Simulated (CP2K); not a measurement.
# PM3 run of CH5Ge (SMILES [CH3][GeH2])

Aim: the vertical ionisation energy of CH5Ge at PM3, from 2 runs. 

The results are computed with CP2K 2026.2.

6 further runs of the same task are left out: 1 that didn't finish, 5 set aside as unsound or not needed. Runs told in other sessions of the task aren't counted.

**1. The molecule**

CH5Ge: 7 atoms, total charge 0, spin state doublet. SMILES: `[CH3][GeH2]`. The shape is that of a PBE0-D4/def2-TZVP optimisation.

Bond lengths: C1–Ge2 1.960 Å, C1–H3 1.090 Å, C1–H4 1.090 Å, C1–H5 1.093 Å, Ge2–H6 1.546 Å, Ge2–H7 1.546 Å. Angles: C1–Ge2–H6 111.3°, C1–Ge2–H7 111.3°, Ge2–C1–H3 110.3°, Ge2–C1–H4 110.3°, Ge2–C1–H5 109.7°, H6–Ge2–H7 109.5°, H3–C1–H4 109.0°, H3–C1–H5 108.8°, H4–C1–H5 108.8°.

**2. A single-point energy at PM3**

Input file gas.inp:

```
&FORCE_EVAL
    METHOD Quickstep
    &DFT
        CHARGE 0
        MULTIPLICITY 2
        SPIN_POLARIZED T
        &QS
            METHOD PM3
            EPS_DEFAULT 1.0E-10
            &SE
                &COULOMB
                    CUTOFF [angstrom] 50
                    RC_RANGE [angstrom] 0
                &END COULOMB
                &EXCHANGE
                    CUTOFF [angstrom] 50
                    RC_RANGE [angstrom] 0
                &END EXCHANGE
            &END SE
        &END QS
        &POISSON
            PERIODIC NONE
            POISSON_SOLVER ANALYTIC
        &END POISSON
        &SCF
            SCF_GUESS ATOMIC
            EPS_SCF 1.0E-07
            MAX_SCF 100
            &DIAGONALIZATION
                ALGORITHM STANDARD
            &END DIAGONALIZATION
            &MIXING
                METHOD DIRECT_P_MIXING
                ALPHA 0.4
            &END MIXING
        &END SCF
        &PRINT
            &MOMENTS
                PERIODIC F
                REFERENCE COM
                MAX_MOMENT 1
            &END MOMENTS
            &MO ON
                ENERGIES T
                OCCUPATION_NUMBERS T
                NDIGITS 6
                &EACH
                    QS_SCF 0
                &END EACH
                ADD_LAST NUMERIC
            &END MO
            &HIRSHFELD OFF
            &END HIRSHFELD
        &END PRINT
    &END DFT
    &SUBSYS
        &CELL
            ABC [angstrom] 10.9 11.5 9.9
            PERIODIC NONE
        &END CELL
        &COORD
            C      4.929400     4.764350     5.039900
            Ge     5.573000     6.398450     5.909300
            H      4.023800     4.407250     5.530100
            H      5.690100     3.985550     5.089300
            H      4.703800     4.970250     3.990700
            H      4.503900     7.514450     5.867500
            H      6.876200     6.907350     5.251600
        &END COORD
    &END SUBSYS
&END FORCE_EVAL
&GLOBAL
    PROJECT_NAME gas
    RUN_TYPE ENERGY
    PRINT_LEVEL MEDIUM
&END GLOBAL
```

Run with:

```console
$ OMP_NUM_THREADS=1 cp2k.psmp gas.inp > gas.out
```

What it wrote:

```text
CP2K| version string:                                       CP2K version 2026.2
[...]
 GLOBAL| Method name                                                        CP2K
[...]
 GLOBAL| Run type                                                         ENERGY
[...]
                             - Atoms:                                          7
[...]
                             - Spherical basis functions:                     13
[...]
 Number of electrons:                                                          7
[...]
     1 P_Mix/Diag. 0.40E+00    0.0     0.41769450        -7.2461701606 -7.25E+00
[...]
    25 DIIS/Diag.  0.57E-07    0.0     0.00000007       -10.3639400786 -1.88E-13
  *** SCF run converged in    25 steps ***
  Core-core repulsion energy [eV]:                            400.78527848647514
  Core Hamiltonian energy [eV]:                              -405.25770499600469
  Two-electron integral energy [eV]:                         -555.08945047046211
  Electronic energy [eV]:                                    -682.80243023123580
  Total energy [eV]:                                         -282.01715174476067
  Atomic reference energy [eV]:                               283.20048270862867
  Heat of formation [kcal/mol]:                                27.28826245528979
[...]
 SE_DIPOLE| Moment [Debye]          0.09527011       0.41212599      -0.04055956
 SE_DIPOLE| Derivative [a.u.]       0.00000000       0.00000000       0.00000000
 ENERGY| Total FORCE_EVAL ( QS ) energy [hartree]            -10.363940078586323
[...]
```

Run time: 0.22 s. Hardware: 1 thread of Arm Neoverse V2, shared host.

**3. The singlet cation**

Input file qs.inp:

```
&GLOBAL
 PROJECT qs
 RUN_TYPE ENERGY
 PRINT_LEVEL MEDIUM
&END GLOBAL
&FORCE_EVAL
 METHOD QUICKSTEP
 &DFT
  CHARGE 1
  &QS
   METHOD PM3
   EPS_DEFAULT 1.0E-10
   &SE
    &COULOMB
     CUTOFF [angstrom] 50
     RC_RANGE [angstrom] 0
    &END COULOMB
    &EXCHANGE
     CUTOFF [angstrom] 50
     RC_RANGE [angstrom] 0
    &END EXCHANGE
   &END SE
  &END QS
  &POISSON
   PERIODIC NONE
   POISSON_SOLVER ANALYTIC
  &END POISSON
  &SCF
   SCF_GUESS ATOMIC
   EPS_SCF 1.0E-07
   MAX_SCF 100
   &DIAGONALIZATION
    ALGORITHM STANDARD
   &END DIAGONALIZATION
   &MIXING
    METHOD DIRECT_P_MIXING
    ALPHA 0.4
   &END MIXING
  &END SCF
  &PRINT
   &MOMENTS
    PERIODIC F
    REFERENCE COM
    MAX_MOMENT 1
   &END MOMENTS
   &MO ON
    ENERGIES T
    OCCUPATION_NUMBERS T
    NDIGITS 6
    &EACH
     QS_SCF 0
    &END EACH
    ADD_LAST NUMERIC
   &END MO
   &HIRSHFELD OFF
   &END HIRSHFELD
  &END PRINT
 &END DFT
 &SUBSYS
  &CELL
   ABC 10.9 11.5 9.9
   PERIODIC NONE
  &END CELL
  &COORD
   C      4.929400     4.764350     5.039900
   Ge     5.573000     6.398450     5.909300
   H      4.023800     4.407250     5.530100
   H      5.690100     3.985550     5.089300
   H      4.703800     4.970250     3.990700
   H      4.503900     7.514450     5.867500
   H      6.876200     6.907350     5.251600
  &END COORD
 &END SUBSYS
&END FORCE_EVAL
```

Run with:

```console
$ OMP_NUM_THREADS=1 cp2k.psmp -i qs.inp > qs.out 2>&1
```

What it wrote:

```text
CP2K| version string:                                       CP2K version 2026.2
[...]
 GLOBAL| Method name                                                        CP2K
[...]
 GLOBAL| Run type                                                         ENERGY
[...]
                             - Atoms:                                          7
[...]
                             - Spherical basis functions:                     13
[...]
 Number of electrons:                                                         12
[...]
     1 P_Mix/Diag. 0.40E+00    0.0     0.82009529        -6.9025957095 -6.90E+00
[...]
    24 DIIS/Diag.  0.72E-07    0.0     0.00000008       -10.0253222779 -4.97E-14
  *** SCF run converged in    24 steps ***
  Core-core repulsion energy [eV]:                            400.78527848647514
  Core Hamiltonian energy [eV]:                              -380.54834114513278
  Two-electron integral energy [eV]:                         -586.07966026194651
  Electronic energy [eV]:                                    -673.58817127610610
  Total energy [eV]:                                         -272.80289278963090
  Atomic reference energy [eV]:                               283.20048270862867
  Heat of formation [kcal/mol]:                               239.77413866077885
[...]
 SE_DIPOLE| Moment [Debye]         -0.29578553       0.03179241      -1.17609198
 SE_DIPOLE| Derivative [a.u.]       0.00000000       0.00000000       0.00000000
 ENERGY| Total FORCE_EVAL ( QS ) energy [hartree]            -10.025322277900319
[...]
```

Run time: 0.22 s. Hardware: 1 thread of Arm Neoverse V2, shared host.

**4. Outcome**

Level: PM3.

| quantity | value |
| --- | --- |
| doublet CH5Ge: total energy | -10.36394 Eh |
| doublet CH5Ge: dipole moment | 0.42 D |
| doublet CH5Ge: HOMO energy (highest over α and β) | -9.90 eV |
| doublet CH5Ge: heat of formation | 27.3 kcal/mol |
| singlet cation: total energy | -10.02532 Eh |
| singlet cation: HOMO energy | -16.96 eV |
| singlet cation: heat of formation | 239.8 kcal/mol |
| vertical ionisation energy (to the singlet cation) | 9.214 eV |

What this shows: The vertical ionisation energy comes to 9.21 eV (889 kJ/mol). Only the singlet of the ionised species was computed; a triplet could lie lower.
